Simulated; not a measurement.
**CH3BOSi: molecular dynamics**

Aim: follow the molecule's vibrations and see whether its bonds hold. The start is relaxed first. Runs: 120 steps of 2.5 fs under a Langevin thermostat at 1000 K; 120 steps of 2 fs under a Nosé-Hoover thermostat at 300 K. SMILES of the start: B[Si]1=CO1.

Method: RKS r2SCAN/STO-3G.

## Step 1: The starting structure

Bond lengths: B1–Si2 1.885 Å, Si2–C3 1.810 Å, Si2–O4 1.618 Å, C3–O4 1.553 Å, B1–H5 1.172 Å, B1–H6 1.173 Å, C3–H7 1.098 Å. Angles: B1–Si2–C3 165.8°, B1–Si2–O4 140.3°, C3–Si2–O4 53.5°, Si2–B1–H5 120.7°, Si2–B1–H6 120.0°, H5–B1–H6 117.7°, Si2–C3–O4 56.9°, Si2–C3–H7 115.4°, O4–C3–H7 106.0°, Si2–O4–C3 69.5°.

Structure file:

```xyz
7

B    -1.1821    1.0589   -0.4667
Si    0.2733   -0.0815   -0.1005
C     1.7169   -0.9111    0.6087
O     0.8864   -1.5065   -0.5613
H    -2.1973    0.9368    0.1067
H    -1.0111    2.0529   -1.0654
H     1.5138   -1.5494    1.4786
```

## Step 2: Preparing the start

input.yaml reads:

```yaml
crystal:
  periodic: [false, false, false]
  atoms:
    - { symbol: B, position_ang: [-1.1821, 1.05894, -0.46671] }
    - { symbol: Si, position_ang: [0.27335, -0.08151, -0.10051] }
    - { symbol: C, position_ang: [1.71691, -0.91114, 0.60867] }
    - { symbol: O, position_ang: [0.88639, -1.50654, -0.56133] }
    - { symbol: H, position_ang: [-2.19728, 0.93681, 0.10666] }
    - { symbol: H, position_ang: [-1.01106, 2.05287, -1.06537] }
    - { symbol: H, position_ang: [1.51379, -1.54942, 1.47859] }
basis:
  gaussian: { orbitals: STO-3G }
hamiltonian:
  xc: r2scan
relax:
  f_tol: 0.02
  max_steps: 40
scf:
  lower_state_search: "off"
```

Command:

```sh
$ dft run input.yaml --threads 1 --pin off --max-ram 2048MiB --backend cpu --events-out ev --progress --plain --runs-dir out
```

Output (excerpt; [...] marks lines left out):

```text
Warning: RAYON_NUM_THREADS=1 ignored (pool sized by the plan → 1); use --threads N
[...]
Functional definition: r2SCAN
[...]
380 factors; integrals over basis functions are off by at most 9.7e-6 eV
[...]
mean field -11537.59954060 eV, -423.9989626513 hartree, gradient 8.3e-6 eV, S^2 0.000000; 0 other end points of the search recorded, 0 dependent functions left out
[...]
reference -11537.59954566 eV, -423.9989628372 hartree; 18, 18 occupied and 9, 9 virtual orbitals, 380 factors
relax step   1: F+E_penalty+E_count = -11537.59954060 eV  Δ(F+E_penalty+E_count) = +0.000e0 eV  max|allowed force component| = 3.067e0 eV/Å  Δτ_max = 0.0000 Å  (17 SCF iters, accepted)
[...]
relax step   4: F+E_penalty+E_count = -11537.88840304 eV  Δ(F+E_penalty+E_count) = -3.177e-2 eV  max|allowed force component| = 1.021e0 eV/Å  Δτ_max = 0.0737 Å  (21 SCF iters, accepted)
[...]
relax step   7: F+E_penalty+E_count = -11538.32895271 eV  Δ(F+E_penalty+E_count) = -2.487e-1 eV  max|allowed force component| = 2.176e0 eV/Å  Δτ_max = 0.1972 Å  (27 SCF iters, accepted)
[...]
relax step  10: F+E_penalty+E_count = -11539.29081225 eV  Δ(F+E_penalty+E_count) = -2.729e-1 eV  max|allowed force component| = 1.322e0 eV/Å  Δτ_max = 0.1989 Å  (26 SCF iters, accepted)
[...]
relax step  12: F+E_penalty+E_count = -11539.55650527 eV  Δ(F+E_penalty+E_count) = -4.648e-2 eV  max|allowed force component| = 4.318e0 eV/Å  Δτ_max = 0.1971 Å  (25 SCF iters, accepted)
[...]
relax step  13: F+E_penalty+E_count = -11539.79564022 eV  Δ(F+E_penalty+E_count) = -2.391e-1 eV  max|allowed force component| = 7.412e-1 eV/Å  Δτ_max = 0.1949 Å  (26 SCF iters, accepted)
[...]
382 factors; integrals over basis functions are off by at most 4.7e-5 eV
mean field -11539.85826280 eV, -424.0819691611 hartree, gradient 2.4e-6 eV, S^2 0.000000; 0 other end points of the search recorded, 0 dependent functions left out
[...]
```

## Step 3: More of the same log: start relaxed

The log, continued (excerpt; [...] marks lines left out):

```text
reference -11539.85826807 eV, -424.0819693546 hartree; 18, 18 occupied and 9, 9 virtual orbitals, 382 factors
relax step  14: F+E_penalty+E_count = -11539.85826280 eV  Δ(F+E_penalty+E_count) = -6.262e-2 eV  max|allowed force component| = 5.286e-1 eV/Å  Δτ_max = 0.1952 Å  (26 SCF iters, accepted)
[...]
relax step  16: F+E_penalty+E_count = -11539.89836172 eV  Δ(F+E_penalty+E_count) = -4.010e-2 eV  max|allowed force component| = 1.930e-1 eV/Å  Δτ_max = 0.0955 Å  (19 SCF iters, accepted)
[...]
relax step  18: F+E_penalty+E_count = -11539.92957261 eV  Δ(F+E_penalty+E_count) = -1.353e-2 eV  max|allowed force component| = 2.379e-1 eV/Å  Δτ_max = 0.1466 Å  (20 SCF iters, accepted)
[...]
relax step  20: F+E_penalty+E_count = -11539.93361013 eV  Δ(F+E_penalty+E_count) = -4.038e-3 eV  max|allowed force component| = 1.438e-1 eV/Å  Δτ_max = 0.0418 Å  (20 SCF iters, accepted)
[...]
Total energy: -11539.93604864 eV, -424.0848277379 hartree
Atom 0 at    -0.798422     0.887350    -0.318043 Å, force    -0.000893    -0.002739     0.001672 eV/Å
Atom 1 at    -0.434497    -0.059215     1.349923 Å, force     0.003654     0.001191    -0.002087 eV/Å
Atom 2 at     0.964761    -0.727923     0.396195 Å, force    -0.003932     0.001275    -0.003183 eV/Å
Atom 3 at     0.134537    -1.746358     0.314718 Å, force    -0.000113    -0.002990     0.002961 eV/Å
Atom 4 at    -1.261144     0.367139    -1.262965 Å, force    -0.001038     0.001426    -0.003525 eV/Å
Atom 5 at    -0.584417     2.039029    -0.404315 Å, force     0.001732    -0.000149     0.002097 eV/Å
Atom 6 at     1.979183    -0.760013    -0.075513 Å, force     0.000591     0.001985     0.002066 eV/Å
Dipole moment:     0.203290    -0.005904     0.125918 e Å
Checks for a lower state left out: stability, starts, cluster_reference, orbital_swaps, neighbouring_geometries, increment
```

Wall time 1.9 min (1 thread of an x86-64 CPU, shared host); peak memory 0.14 GiB.

Step by step:

```
step  energy from step 1 (eV)  largest force component (eV/Å)
   1                   0.0000                          3.0670
   2                  -0.1977                          1.5771
   3                  -0.2571                          0.9145
   4                  -0.2889                          1.0208
   5                  -0.3315                          0.8136
   6                  -0.4807                          1.5417
   7                  -0.7294                          2.1762
   8                  -1.0864                          2.1555
   9                  -1.4184                          1.8102
  10                  -1.6913                          1.3225
  11                  -1.9105                          1.6353
  12                  -1.9570                          4.3181
  13                  -2.1961                          0.7412
  14                  -2.2587                          0.5286
 15x                  -2.2316                          1.0423
  16                  -2.2988                          0.1930
  17                  -2.3165                          0.1857
  18                  -2.3300                          0.2379
 19x                  -2.3286                          0.2470
  20                  -2.3341                          0.1438
  21                  -2.3362                          0.0990
  22                  -2.3363                          0.0534
 23x                  -2.3363                          0.0525
  24                  -2.3365                          0.0039
```

Step 1 is the start. 3 steps were tried and not accepted (marked x).

After: Bond lengths: B1–Si2 1.952 Å, Si2–C3 1.821 Å, Si2–O4 2.060 Å, C3–O4 1.316 Å, B1–H5 1.174 Å, B1–H6 1.175 Å, C3–H7 1.119 Å. Angles: B1–Si2–C3 82.7°, B1–Si2–O4 91.1°, C3–Si2–O4 39.1°, Si2–B1–H5 123.1°, Si2–B1–H6 120.3°, H5–B1–H6 116.6°, Si2–C3–O4 80.3°, Si2–C3–H7 158.1°, O4–C3–H7 121.6°, Si2–O4–C3 60.6°.

## Step 4: Run 1

120 steps of 2.5 fs under a Langevin thermostat at 1000 K, from the relaxed start.

input.yaml reads:

```yaml
crystal:
  periodic: [false, false, false]
  atoms:
    - { symbol: B, position_ang: [-0.798422, 0.88735, -0.318043] }
    - { symbol: Si, position_ang: [-0.434497, -0.059215, 1.349923] }
    - { symbol: C, position_ang: [0.964761, -0.727923, 0.396195] }
    - { symbol: O, position_ang: [0.134537, -1.746358, 0.314718] }
    - { symbol: H, position_ang: [-1.261144, 0.367139, -1.262965] }
    - { symbol: H, position_ang: [-0.584417, 2.039029, -0.404315] }
    - { symbol: H, position_ang: [1.979183, -0.760013, -0.075513] }
basis:
  gaussian: { orbitals: STO-3G }
hamiltonian:
  xc: r2scan
md:
  timestep: 2.5
  n_steps: 120
  ensemble: nvt_langevin
  temperature: 1000.0
  initial_velocities: maxwell_boltzmann
  seed: 365745
  friction: 0.001
scf:
  lower_state_search: "off"
```

Command:

```sh
$ dft run input.yaml --threads 1 --pin off --max-ram 2048MiB --backend cpu --events-out ev --progress --plain --runs-dir out
```

Output (excerpt; [...] marks lines left out):

```text
Warning: RAYON_NUM_THREADS=1 ignored (pool sized by the plan → 1); use --threads N
[...]
[... 1 set-up line as earlier in the session ...]
[...]
383 factors; integrals over basis functions are off by at most 1.2e-5 eV
[...]
mean field -11539.93598543 eV, -424.0848254151 hartree, gradient 4.9e-6 eV, S^2 0.000000; 0 other end points of the search recorded, 0 dependent functions left out
[...]
reference -11539.93599065 eV, -424.0848256068 hartree; 18, 18 occupied and 9, 9 virtual orbitals, 383 factors
md step     0: t =     0.00 fs  T =   857.1 K  F+E_penalty+E_count = -11539.93598543 eV  E_kin = 0.775560 eV  (14 SCF iters)
[...]
md step    15: t =    37.50 fs  T =   446.8 K  F+E_penalty+E_count = -11539.49961773 eV  E_kin = 0.404260 eV  (20 SCF iters)
[...]
md step    30: t =    75.00 fs  T =   529.0 K  F+E_penalty+E_count = -11539.50534252 eV  E_kin = 0.478639 eV  (19 SCF iters)
[...]
md step    45: t =   112.50 fs  T =   478.5 K  F+E_penalty+E_count = -11539.50807328 eV  E_kin = 0.432923 eV  (20 SCF iters)
[...]
md step    58: t =   145.00 fs  T =   724.7 K  F+E_penalty+E_count = -11539.52046633 eV  E_kin = 0.655749 eV  (19 SCF iters)
md step    59: t =   147.50 fs  T =   558.0 K  F+E_penalty+E_count = -11539.34024174 eV  E_kin = 0.504868 eV  (19 SCF iters)
```

## Step 5: The output, continued: dynamics from the start

The log, continued (excerpt; [...] marks lines left out):

```text
md step    60: t =   150.00 fs  T =   646.5 K  F+E_penalty+E_count = -11539.47134699 eV  E_kin = 0.584958 eV  (20 SCF iters)
[...]
md step    75: t =   187.50 fs  T =  2622.7 K  F+E_penalty+E_count = -11538.19277473 eV  E_kin = 2.373066 eV  (20 SCF iters)
[...]
md step    90: t =   225.00 fs  T = 11744.9 K  F+E_penalty+E_count = -11530.45058917 eV  E_kin = 10.626981 eV  (31 SCF iters)
[...]
md step   105: t =   262.50 fs  T = 18930.3 K  F+E_penalty+E_count = -11525.95612647 eV  E_kin = 17.128493 eV  (30 SCF iters)
[...]
md step   119: t =   297.50 fs  T = 19026.8 K  F+E_penalty+E_count = -11526.47940304 eV  E_kin = 17.215853 eV  (32 SCF iters)
[...]
md step   120: t =   300.00 fs  T = 19137.7 K  F+E_penalty+E_count = -11526.63344870 eV  E_kin = 17.316188 eV  (38 SCF iters)
Total energy: -11526.63345891 eV, -423.5959665823 hartree
Atom 0 at    -1.267838     0.908462     2.439999 Å, force    -4.611632     1.757099    -3.409195 eV/Å
Atom 1 at    -2.481520     0.128843     1.165819 Å, force    -0.347312    -0.299178    -0.496922 eV/Å
Atom 2 at    -0.212842     0.262754     2.807132 Å, force     3.533486    -2.793949     2.505026 eV/Å
Atom 3 at    -1.123620    -0.876254     1.438897 Å, force     0.371555     2.269288     1.901747 eV/Å
Atom 4 at    18.516286   -26.486169   -29.528180 Å, force    -0.000006     0.000011    -0.000004 eV/Å
Atom 5 at     0.172520    16.785330    12.990655 Å, force    -0.000032     0.000003    -0.000020 eV/Å
Atom 6 at     0.214611    -0.008310     3.778048 Å, force     1.053941    -0.933275    -0.500633 eV/Å
Dipole moment:    -0.625187     0.103216     0.251063 e Å
Checks for a lower state left out: stability, starts, cluster_reference, orbital_swaps, neighbouring_geometries, increment
```

Wall time 6.5 min (1 thread of an x86-64 CPU, shared host); peak memory 0.09 GiB.

## Step 6: What the atoms did

One step in 7; energies are changes from step 0:

```
time (fs)  T (K)  potential energy change (meV/atom)
      0.0    857                                 0.0
     17.5    512                                58.4
     35.0    400                                68.8
     52.5    574                                54.4
     70.0    650                                52.6
     87.5    568                                46.9
    105.0    696                                42.5
    122.5    743                                47.2
    140.0    755                                50.6
    157.5    598                                94.3
    175.0    853                               129.7
    192.5   1003                               456.1
    210.0  12291                              1239.9
    227.5  12350                              1245.8
    245.0  23004                              1520.8
    262.5  18930                              1997.1
    280.0  17345                              2146.1
    297.5  19027                              1922.4
    300.0  19138                              1900.4
```

time (fs), T (K) and a bar:
```
      0.0        857 #
     12.5        407 
     25.0        601 
     40.0        328 
     52.5        574 
     65.0        566 
     77.5        604 
     92.5        594 
    105.0        696 #
    117.5        663 
    130.0        612 
    142.5        688 #
    157.5        598 
    170.0        692 #
    182.5       1324 #
    195.0       3179 ####
    207.5      12567 ##################
    222.5      12135 ##################
    235.0      12079 #################
    247.5      20557 ##############################
    260.0      20035 #############################
    275.0      18205 ###########################
    287.5      18247 ###########################
    300.0      19138 ############################
```

Bonds that form or break, judged by distance (formed within 1.15 times the sum of covalent radii and held on average over 10 fs, broken when stretched by half; pairs already stretched at the start don't count as bonds):

```
time (fs)    bond   event
    200.0   B1–H5  breaks
    245.0   B1–H6  breaks
    247.5   B1–C3   forms
    267.5  Si2–C3  breaks
    270.0   B1–O4   forms
```

Reading of run 1. The temperature runs away to 23004 K: the integration has become unstable, and nothing after that is physical.

(Part 1 of 2 ends here.)
